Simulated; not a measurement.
**Monolayer of PdS2, 3 atoms, biaxial strain +6.0 %**

Aim: the perfect cell at several levels of theory (PBEsol, HSE06 and r²SCAN), as the reference that defects and stacks are counted from.

Program: an electronic-structure code, PAW, plane waves. These are calculated values, not measurements.

## 1. The starting cell

3 atoms (1 Pd, 2 S); a = 3.716 Å, b = 3.716 Å, c = 18.000 Å, α = 90.00°, β = 90.00°, γ = 120.00°.

Steps to follow: (2) PBEsol relaxation at a 9×9×1 mesh, on 1 × NVIDIA GB300 Max-Q with 8 threads of Arm Neoverse-V2; (3) HSE06 single point at a 6×6×1 mesh, on 1 × NVIDIA GB300 Max-Q with 8 threads of Arm Neoverse-V2; (4) r²SCAN single point at a 6×6×1 mesh, on 1 × NVIDIA GB300 Max-Q with 8 threads of Arm Neoverse-V2.

As a file:

```
Pd S
1.0
     3.71558    0.00000    0.00000
    -1.85779    3.21779    0.00000
     0.00000    0.00000   18.00000
Pd S
1 2
Direct
  0.00000 0.00000 0.50000
  0.33333 0.66667 0.56822
  0.66667 0.33333 0.43178
```

## 2. Relaxing the atoms with PBEsol

File in.yaml:

```yaml
crystal:
  lattice:
    - [3.715585, 0.000000, 0.000000]
    - [-1.857792, 3.217791, 0.000000]
    - [0.000000, 0.000000, 18.000000]
  atoms:
    - { symbol: Pd, position: [0.000000, 0.000000, 0.500000] }
    - { symbol: S, position: [0.333333, 0.666667, 0.568223] }
    - { symbol: S, position: [0.666667, 0.333333, 0.431777] }
kpoints:
  mp_grid: { grid: [9, 9, 1] }
hamiltonian:
  xc: pbesol
scf:
  occupations: { method: fermi_dirac, width: 0.01 }
relax:
  f_tol: 0.03
  max_steps: 80
  escape_saddle: false
  adjacent_minimum: "off"
output:
  forces: true
  eigenvalues: true
  populations: true
```

Launch:

```
$ dft run in.yaml --threads 8 --pin off --max-ram 118750MiB --runs-dir r --events-out ev --progress --plain --backend cuda --devices 0,
```

Only the run's report was kept, not its log:

| item | value |
| --- | --- |
| plane waves | 4237 |
| k points | 12 |
| bands | 19 |
| electrons | 30 |
| SCF iterations of the last step | 2 |
| free energy (eV) | -8676.9158 |
| E at zero smearing (eV) | -8676.9158 |
| Fermi energy (eV) | -1.771 |
| largest force (eV/Å) | 0.020 on atom 2 |

It took 2.5 s on 1 × NVIDIA GB300 Max-Q with 8 threads of Arm Neoverse-V2, shared host; peak host memory 1.5 GiB.

The walk:

| accepted step | energy change (eV) | largest force component (eV/Å) | SCF cycles |
| --- | --- | --- | --- |
| 1 | 0.000 | 1.080 | 6 |
| 2 | -0.125 | 0.341 | 6 |
| 3 | -0.138 | 0.020 | 5 |
| 4 | -0.138 | 0.020 | 2 |

Largest shifts, less the median shift:

| atom | shift (Å) | dx | dy | dz |
| --- | --- | --- | --- | --- |
| S2 | 0.127 | 0.000 | 0.000 | -0.127 |
| S3 | 0.127 | 0.000 | 0.000 | 0.127 |
| Pd1 | 0.000 | 0.000 | 0.000 | 0.000 |

Spacing of the frontier levels at a 9×9×1 mesh: 0.88 eV (-2.210 to -1.332 eV).

The top filled level lies 6.14 eV and the lowest empty level 5.26 eV below the vacuum level.

## 3. Single point with HSE06

File in.yaml:

```yaml
crystal:
  lattice:
    - [3.715585, 0.000000, 0.000000]
    - [-1.857792, 3.217791, 0.000000]
    - [0.000000, 0.000000, 18.000000]
  atoms:
    - { symbol: Pd, position: [0.000000, 0.000000, 0.500000] }
    - { symbol: S, position: [0.333333, 0.666667, 0.561190] }
    - { symbol: S, position: [0.666667, 0.333333, 0.438810] }
kpoints:
  mp_grid: { grid: [6, 6, 1] }
hamiltonian:
  xc: hse06
scf:
  occupations: { method: fermi_dirac, width: 0.01 }
output:
  forces: true
  eigenvalues: true
  populations: true
  eigenstates: { kpoints: [[0, 0, 0]], e_range: [-4.0, 4.0], localisation: true }
```

Launch:

```
$ dft run in.yaml --threads 8 --pin off --max-ram 118750MiB --runs-dir r --events-out ev --progress --plain --backend cuda --devices 0,
```

From the report of the run (the log itself wasn't saved):

| item | value |
| --- | --- |
| plane waves | 4237 |
| k points | 7 |
| bands | 19 |
| electrons | 30 |
| SCF iterations | 19 |
| outer exchange loops | 2 |
| free energy (eV) | -8780.6256 |
| E at zero smearing (eV) | -8780.6256 |
| Fermi energy (eV) | -1.882 |
| largest force (eV/Å) | 0.169 on atom 2 |

Run time: 4.6 s. Hardware: 1 × NVIDIA GB300 Max-Q with 8 threads of Arm Neoverse-V2, shared host; peak host memory 2.3 GiB.

At a 6×6×1 mesh the filled levels end at -2.715 eV and the empty ones begin at -1.048 eV, a spacing of 1.67 eV.

On these atoms HSE06 leaves forces up to 0.17 eV/Å (on S2), as they were relaxed at another level of theory (and may have been on other k points).

Planar mean of the electrostatic potential energy along c, from the vacuum level:

```json
{"z (Å)": "0.00", "v (eV)": "0.00"}
{"z (Å)": "0.29", "v (eV)": "0.00"}
{"z (Å)": "0.58", "v (eV)": "0.00"}
{"z (Å)": "0.86", "v (eV)": "0.00"}
{"z (Å)": "1.15", "v (eV)": "0.00"}
{"z (Å)": "1.58", "v (eV)": "0.00"}
{"z (Å)": "1.87", "v (eV)": "0.00"}
{"z (Å)": "2.16", "v (eV)": "0.00"}
{"z (Å)": "2.45", "v (eV)": "0.00"}
{"z (Å)": "2.74", "v (eV)": "0.00"}
{"z (Å)": "3.02", "v (eV)": "0.00"}
{"z (Å)": "3.31", "v (eV)": "0.00"}
{"z (Å)": "3.60", "v (eV)": "0.00"}
{"z (Å)": "3.89", "v (eV)": "0.00"}
{"z (Å)": "4.18", "v (eV)": "0.00"}
{"z (Å)": "4.61", "v (eV)": "0.00"}
{"z (Å)": "4.90", "v (eV)": "0.00"}
{"z (Å)": "5.18", "v (eV)": "-0.01"}
{"z (Å)": "5.47", "v (eV)": "-0.02"}
{"z (Å)": "5.76", "v (eV)": "-0.05"}
{"z (Å)": "6.05", "v (eV)": "-0.13"}
{"z (Å)": "6.34", "v (eV)": "-0.31"}
{"z (Å)": "6.62", "v (eV)": "-0.75"}
{"z (Å)": "6.91", "v (eV)": "-1.83"}
{"z (Å)": "7.20", "v (eV)": "-4.58"}
{"z (Å)": "7.63", "v (eV)": "-9.86"}
{"z (Å)": "7.92", "v (eV)": "-11.50"}
{"z (Å)": "8.21", "v (eV)": "-13.24"}
{"z (Å)": "8.50", "v (eV)": "-14.71"}
{"z (Å)": "8.78", "v (eV)": "-15.67"}
{"z (Å)": "9.07", "v (eV)": "-16.14"}
{"z (Å)": "9.36", "v (eV)": "-15.12"}
{"z (Å)": "9.65", "v (eV)": "-14.17"}
{"z (Å)": "9.94", "v (eV)": "-12.25"}
{"z (Å)": "10.22", "v (eV)": "-10.78"}
{"z (Å)": "10.66", "v (eV)": "-6.64"}
{"z (Å)": "10.94", "v (eV)": "-2.90"}
{"z (Å)": "11.23", "v (eV)": "-1.17"}
{"z (Å)": "11.52", "v (eV)": "-0.48"}
{"z (Å)": "11.81", "v (eV)": "-0.20"}
{"z (Å)": "12.10", "v (eV)": "-0.08"}
{"z (Å)": "12.38", "v (eV)": "-0.03"}
{"z (Å)": "12.67", "v (eV)": "-0.01"}
{"z (Å)": "12.96", "v (eV)": "-0.01"}
{"z (Å)": "13.25", "v (eV)": "0.00"}
{"z (Å)": "13.68", "v (eV)": "0.00"}
{"z (Å)": "13.97", "v (eV)": "0.00"}
{"z (Å)": "14.26", "v (eV)": "0.00"}
{"z (Å)": "14.54", "v (eV)": "0.00"}
{"z (Å)": "14.83", "v (eV)": "0.00"}
{"z (Å)": "15.12", "v (eV)": "0.00"}
{"z (Å)": "15.41", "v (eV)": "0.00"}
{"z (Å)": "15.70", "v (eV)": "0.00"}
{"z (Å)": "15.98", "v (eV)": "0.00"}
{"z (Å)": "16.27", "v (eV)": "0.00"}
{"z (Å)": "16.70", "v (eV)": "0.00"}
{"z (Å)": "16.99", "v (eV)": "0.00"}
{"z (Å)": "17.28", "v (eV)": "0.00"}
{"z (Å)": "17.57", "v (eV)": "0.00"}
{"z (Å)": "17.86", "v (eV)": "0.00"}
```

The top filled level lies 6.67 eV and the lowest empty level 5.00 eV below the vacuum level.

## 4. r²SCAN single point

in.yaml: that of step 3 with these lines changed.

```diff
@@ -12,3 +12,3 @@
 hamiltonian:
-  xc: hse06
+  xc: r2scan
 scf:
```

Launch:

```
$ dft run in.yaml --threads 8 --pin off --max-ram 118750MiB --runs-dir r --events-out ev --progress --plain --backend cuda --devices 0,
```

Only the run's report was kept, not its log:

| item | value |
| --- | --- |
| plane waves | 5477 |
| k points | 7 |
| bands | 19 |
| electrons | 30 |
| SCF iterations | 7 |
| free energy (eV) | -8797.8185 |
| E at zero smearing (eV) | -8797.8185 |
| Fermi energy (eV) | -1.832 |
| largest force (eV/Å) | 0.437 on atom 2 |

Wall time 1.8 s (1 × NVIDIA GB300 Max-Q with 8 threads of Arm Neoverse-V2, shared host); peak host memory 2 GiB.

Top filled level -2.447 eV, lowest empty level -1.217 eV: 1.23 eV apart at a 6×6×1 mesh.

On these atoms r²SCAN leaves forces up to 0.44 eV/Å (on S2), as they were relaxed at another level of theory (and may have been on other k points).

The top filled level lies 6.40 eV and the lowest empty level 5.17 eV below the vacuum level.

## 5. Summary of results

| level | time | k points | top filled to lowest empty (eV) | top filled below vacuum (eV) | energy (eV/atom) |
| --- | --- | --- | --- | --- | --- |
| PBEsol, relaxation | 2.5 s (GPU) | 9×9×1 | 0.88 | 6.14 | -2892.3053 |
| HSE06 | 4.6 s (GPU) | 6×6×1 | 1.67 | 6.67 | -2926.8752 |
| r²SCAN | 1.8 s (GPU) | 6×6×1 | 1.23 | 6.40 | -2932.6062 |

| quantity | value |
| --- | --- |
| relaxation | 4 recorded steps, 0.14 eV gained |
| largest shift | 0.13 Å (S2 and others alike) |

**In words.** The relaxation lowers the energy by 0.14 eV; the largest shift is 0.13 Å (S2 and others alike). At the same k points, r²SCAN gives a spacing 0.44 eV smaller than the 1.67 eV of HSE06. Rows on different k points differ by sampling as well as by level.
